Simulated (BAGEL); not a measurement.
**KLi (SMILES [Li][K]): RI-MP2/def2-TZVP (density fitting with qzvpp-jkfit)**

Aim: the energy change on altering one bond length of KLi at RI-MP2/def2-TZVP (density fitting with qzvpp-jkfit), from 2 runs. 

The calculation is run with BAGEL 1.2.2.

16 further runs of the same task are left out: 16 set aside as unsound or not needed. Runs told in other sessions of the task aren't counted.

### 1 Starting point

The species is KLi (2 atoms), meant as a singlet with charge 0. SMILES: `[Li][K]`. Geometry: the measured bond length.

Bond lengths: Li1–K2 3.270 Å.

### 2 A single-point energy at RI-MP2/def2-TZVP (density fitting with qzvpp-jkfit)

The input, mp2.json:

```json
{ "bagel" : [

{
  "title" : "molecule",
  "basis" : "def2-tzvp.json",
  "df_basis" : "qzvpp-jkfit",
  "angstrom" : "true",
  "geometry" : [
    { "atom" : "Li", "xyz" : [    0.000000,    0.000000,    0.000000 ] },
    { "atom" : "K", "xyz" : [    0.000000,    0.000000,    3.270000 ] }
  ]
},
{ "title" : "hf" },
{ "title" : "mp2", "ncore" : 5 }

]}
```

The basis set def2-TZVP is read from a file made from the Basis Set Exchange's data (not shown).

On the command line:

```bash
BAGEL_NUM_THREADS=1 BAGEL mp2.json > mp2.out
```

Log:

```text
* using 1 threads per process

  ===============================================================
  ===============================================================

  *** Geometry ***

  { "atom" : "Li", "xyz" : [      0.000000,      0.000000,      0.000000 ] },
  { "atom" : "K", "xyz" : [      0.000000,      0.000000,      6.179404 ] },

  Number of auxiliary basis functions:      211

  Since a DF basis is specified, we compute 2- and 3-index integrals:
    o Being stored without compression. Storage requirement is 0.004 GB

  Number of basis functions:       47
  Number of electrons      :       22

    * METHOD: MOLECULE                             0.06

  *** RHF ***

  === Nuclear Repulsion ===
     9.2241899108

      * DIIS with orbital gradients will be used.

  === RHF iteration (def2-tzvp.json) ===
      0       -606.58033230          0.00309399           0.01
      1       -606.58398599          0.00077300           0.01
      2       -606.58442954          0.00035627           0.01
      3       -606.58451061          0.00003116           0.01
      4       -606.58451151          0.00000589           0.01
      5       -606.58451156          0.00000153           0.01
      6       -606.58451156          0.00000049           0.01
      7       -606.58451156          0.00000008           0.01
      8       -606.58451156          0.00000002           0.01
      9       -606.58451156          0.00000000           0.01
    * SCF iteration converged.

    * Permanent dipole moment:
           (   -0.000000,    -0.000000,    -1.585870) a.u.

    * METHOD: HF                                   0.15

  *** RHF ***

  === Nuclear Repulsion ===
     9.2241899108

      * DIIS with orbital gradients will be used.

  === RHF iteration (def2-tzvp.json) ===
      0       -606.58451156          0.00000000           0.01
    * SCF iteration converged.

    * Permanent dipole moment:
           (   -0.000000,    -0.000000,    -1.585870) a.u.

  === DF-MP2 calculation ===

    * freezing 5 orbitals
    * 3-index integral transformation done
    * assembly done

      MP2 correlation energy:   -0.2044093445      0.00

      MP2 total energy:       -606.7889209059

    * METHOD: MP2                                  0.02

  ===============================================================
```

It took 0.36 s on 1 thread of Arm Neoverse N1, shared host.

### 3 The distorted shape at the same level

The input, mp2.json:

```json
{ "bagel" : [

{
  "title" : "molecule",
  "basis" : "def2-tzvp.json",
  "df_basis" : "qzvpp-jkfit",
  "angstrom" : true,
  "geometry" : [
    { "atom" : "Li", "xyz" : [    0.000000,    0.000000,   -0.981000 ] },
    { "atom" : "K", "xyz" : [    0.000000,    0.000000,    3.270000 ] }
  ]
},
{
  "title" : "hf"
},
{
  "title" : "mp2",
  "ncore" : 5
}

]}
```

The basis set def2-TZVP is read from a file made from the Basis Set Exchange's data (not shown).

On the command line:

```bash
BAGEL_NUM_THREADS=1 BAGEL mp2.json > mp2.out
```

Log:

```text
* using 1 threads per process

  ===============================================================
  ===============================================================

  *** Geometry ***

  { "atom" : "Li", "xyz" : [      0.000000,      0.000000,     -1.853821 ] },
  { "atom" : "K", "xyz" : [      0.000000,      0.000000,      6.179404 ] },

  Number of auxiliary basis functions:      211

  Since a DF basis is specified, we compute 2- and 3-index integrals:
    o Being stored without compression. Storage requirement is 0.004 GB

  Number of basis functions:       47
  Number of electrons      :       22

    * METHOD: MOLECULE                             0.06

  *** RHF ***

  === Nuclear Repulsion ===
     7.0955307006

      * DIIS with orbital gradients will be used.

  === RHF iteration (def2-tzvp.json) ===
      0       -606.57694575          0.00234239           0.01
      1       -606.57934473          0.00054329           0.01
      2       -606.57960141          0.00021196           0.01
      3       -606.57964521          0.00002400           0.01
      4       -606.57964590          0.00000261           0.01
      5       -606.57964590          0.00000069           0.01
      6       -606.57964591          0.00000026           0.01
      7       -606.57964591          0.00000004           0.01
      8       -606.57964591          0.00000001           0.01
      9       -606.57964591          0.00000000           0.01
    * SCF iteration converged.

    * Permanent dipole moment:
           (   -0.000000,    -0.000000,    -1.981639) a.u.

    * METHOD: HF                                   0.14

  *** RHF ***

  === Nuclear Repulsion ===
     7.0955307006

      * DIIS with orbital gradients will be used.

  === RHF iteration (def2-tzvp.json) ===
      0       -606.57964591          0.00000000           0.01
    * SCF iteration converged.

    * Permanent dipole moment:
           (   -0.000000,    -0.000000,    -1.981639) a.u.

  === DF-MP2 calculation ===

    * freezing 5 orbitals
    * 3-index integral transformation done
    * assembly done

      MP2 correlation energy:   -0.2017622882      0.00

      MP2 total energy:       -606.7814081933

    * METHOD: MP2                                  0.02

  ===============================================================
```

It took 0.36 s on 1 thread of Arm Neoverse N1, shared host.

### 4 Outcome

Level: RI-MP2/def2-TZVP (density fitting with qzvpp-jkfit), 5 core orbitals frozen.

```
                                                          quantity          value
                                         first shape: total energy  -606.78892 Eh
          first shape: correlation energy (5 core orbitals frozen)     -204.4 mEh
                                     distorted shape: total energy  -606.78141 Eh
      distorted shape: correlation energy (5 core orbitals frozen)     -201.8 mEh
energy change with the Li1–K2 bond stretched from 3.270 to 4.251 Å       0.204 eV
```

**Reading.** With the Li1–K2 bond stretched from 3.270 to 4.251 Å the energy rises by 0.20 eV (19.7 kJ/mol). The first shape isn't relaxed at this level, so the change isn't measured from a minimum.
